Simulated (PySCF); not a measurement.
# C4H12Al−: magnetic properties

Computed with PySCF 2.14.0 and routines of our own; the level stands in each step. Atoms count from 0.

## Step 1: The system as given

17 atoms, charge -1, multiplicity 1; geometry from: GFN2-xTB.

## Step 2: Magnetic properties: GIAO BP86/def2-SVP

The job: settings as JSON, then the geometry in Å.

```
{"job": {"kind": "mag", "xc": "BP86", "basis": "def2-SVP"}, "charge": -1, "multiplicity": 1}
Al     0.001720    -0.000420    -0.000550
C     -0.003880    -0.014380     2.049500
H     -1.014310     0.056830     2.473950
H      0.559550     0.817030     2.492060
H      0.430980    -0.926350     2.478640
C      1.933080     0.004790    -0.684820
H      2.002200    -0.095970    -1.776280
H      2.541670    -0.811500    -0.275650
H      2.475810     0.927590    -0.441010
C     -0.963550     1.678360    -0.669730
H     -0.894250     1.816980    -1.756540
H     -0.570570     2.604790    -0.230290
H     -2.037630     1.678910    -0.441790
C     -0.962790    -1.669820    -0.694690
H     -1.967480    -1.796860    -0.270430
H     -0.428550    -2.601840    -0.468530
H     -1.102020    -1.668120    -1.783840
```

Method: GIAO BP86/def2-SVP magnetisability, rotational g tensor and spin-rotation constants, non-relativistic, gas phase.

Run with:

```bash
OMP_NUM_THREADS=1 python excited_run.py task.json out
```

One launch serves the whole session: the jobs run in the order shown.

**Question.** How long does this first job take on 1 thread of Intel Xeon 6975P-C, shared host, and how much memory does it need?

About 16 s, with a peak of 0.41 GiB.
